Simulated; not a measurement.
# Ga8CN8: the cost of one run

Method: DFT PBE, scalar-relativistic, plane waves, PAW.

The COD entry's cell or inner coordinates are ideal or old and differ from later refinements, so a difference from it is no clean test against experiment.

1 further run of the same task is left out (it didn't finish).

**1. The starting structure**

Symmetry: Pm, No. 6, monoclinic system. Conventional cell: a = 5.243 Å, b = 6.437 Å, c = 19.191 Å, α = 90.00°, β = 90.00°, γ = 90.00°. Ga (site symmetry 1) has 3 N at 1.97 to 1.98 Å as nearest neighbours. N (site symmetry 1) has 3 Ga at 1.97 to 1.98 Å as nearest neighbours. Ga (site symmetry m) is surrounded by 4 N at 1.97 to 2.08 Å. N (site symmetry m) is surrounded by 4 Ga at 1.97 to 2.12 Å. Around Ga (site symmetry m) lie 4 N at 1.90 to 2.12 Å and 1 C at 2.17 Å. Around Ga (site symmetry m) lie 4 N at 1.90 to 2.12 Å. Only part of the 13 independent sites is listed.

Coordinates:

```cif
data_structure
_symmetry_space_group_name_H-M 'P 1'
_symmetry_Int_Tables_number 1
_cell_length_a 6.4373
_cell_length_b 5.2435
_cell_length_c 19.1911
_cell_angle_alpha 90.000
_cell_angle_beta 90.000
_cell_angle_gamma 90.000
_cell_volume 647.77
loop_
_atom_site_label
_atom_site_type_symbol
_atom_site_fract_x
_atom_site_fract_y
_atom_site_fract_z
_atom_site_occupancy
Ga1 Ga 0.00000 0.00087 0.20843 1
Ga2 Ga 0.50000 0.00087 0.20843 1
N1 N 0.00000 0.62413 0.20843 1
N2 N 0.50000 0.62413 0.20843 1
Ga3 Ga 0.25000 0.50087 0.25685 1
Ga4 Ga 0.75000 0.50087 0.25685 1
N3 N 0.25000 0.12413 0.25685 1
N4 N 0.75000 0.12413 0.25685 1
Ga5 Ga 0.25000 0.99186 0.36102 1
Ga6 Ga 0.75000 0.99186 0.36102 1
N5 N 0.25000 0.62145 0.36028 1
N6 N 0.75000 0.62145 0.36028 1
Ga7 Ga 0.00000 0.46232 0.38971 1
Ga8 Ga 0.50000 0.46232 0.38971 1
N7 N 0.00000 0.11552 0.40076 1
N8 N 0.50000 0.11552 0.40076 1
C1 C 0.25000 0.11552 0.46918 1
```

This is the geometry of the first run shown, built on a cell relaxed beforehand with the same method.

**2. Plan of the line**

Atoms count from 1 in the order of the input.

C is moved over the surface cell; relaxed at each place: the height of the adsorbate's atoms; substrate rigid; the origin of the map has the adsorbate above N15.

- position of C17 along the first surface vector, from above N15: 6 values from 0.000 to 0.833, periodic
- position of C17 along the second surface vector, from above N15: 6 values from 0.000 to 0.833, periodic

Relaxed at each point: the height of the adsorbate's atoms; substrate rigid. Points are written as (first, second).

The two vectors of the plane (Å): (3.219, 0.000, 0.000); (0.000, 5.244, 0.000).

**3. The run at (3/6, 0/6) of the map's two axes**

Contents of input.yaml:

```yaml
crystal:
  lattice:
    - [6.4373054514, 0.0, 0.0]
    - [0.0, 5.2434880734, 0.0]
    - [0.0, 0.0, 19.1910778269]
  atoms:
    - { symbol: Ga, position: [0.0, 0.0008659249, 0.2084301901] }
    - { symbol: Ga, position: [0.5, 0.0008659249, 0.2084301901] }
    - { symbol: "N", position: [0.0, 0.6241340751, 0.2084301901] }
    - { symbol: "N", position: [0.5, 0.6241340751, 0.2084301901] }
    - { symbol: Ga, position: [0.25, 0.5008659249, 0.2568456578] }
    - { symbol: Ga, position: [0.75, 0.5008659249, 0.2568456578] }
    - { symbol: "N", position: [0.25, 0.1241340751, 0.2568456578] }
    - { symbol: "N", position: [0.75, 0.1241340751, 0.2568456578] }
    - { symbol: Ga, position: [0.25, 0.9918618156, 0.3610150164] }
    - { symbol: Ga, position: [0.75, 0.9918618156, 0.3610150164] }
    - { symbol: "N", position: [0.25, 0.6214454689, 0.360282998] }
    - { symbol: "N", position: [0.75, 0.6214454689, 0.360282998] }
    - { symbol: Ga, position: [0.0, 0.4623164221, 0.3897090819] }
    - { symbol: Ga, position: [0.5, 0.4623164221, 0.3897090819] }
    - { symbol: "N", position: [0.0, 0.1155219646, 0.4007632034] }
    - { symbol: "N", position: [0.5, 0.1155219646, 0.4007632034] }
    - { symbol: C, position: [0.25, 0.1155219646, 0.4691799426], spin: 2.0 }
basis:
  ecutwfc: 420
kpoints:
  mp_grid: { grid: [4, 5, 1] }
hamiltonian:
  xc: pbe
  pseudopotentials: { kind: paw, paw: { folder: soft_1 } }
scf:
  occupations: { method: gaussian, width: 0.05 }
output:
  forces: true
  eigenvalues: true
  populations: true
magnetization:
  spin_polarized: true
relax:
  adjacent_minimum: "off"
  f_tol: 0.025
  max_steps: 16
  constraints:
    - { sites: [0, 1, 2, 3, 4, 5, 6, 7, 8, 9, 10, 11, 12, 13, 14, 15] }
    - { sites: [16], fix: xy }
efield:
  axis: 3
  dipole_correction: true
  ramp_width: 0.04
```

Command:

```bash
$ dft run input.yaml --threads 4 --pin off --max-ram 12288MiB --backend cpu --events-out ev --progress --plain --runs-dir out
```

What time and memory should one allow on 4 threads of Arm Neoverse V2, shared host?

About 1.9 min, with a peak of 1.9 GiB.
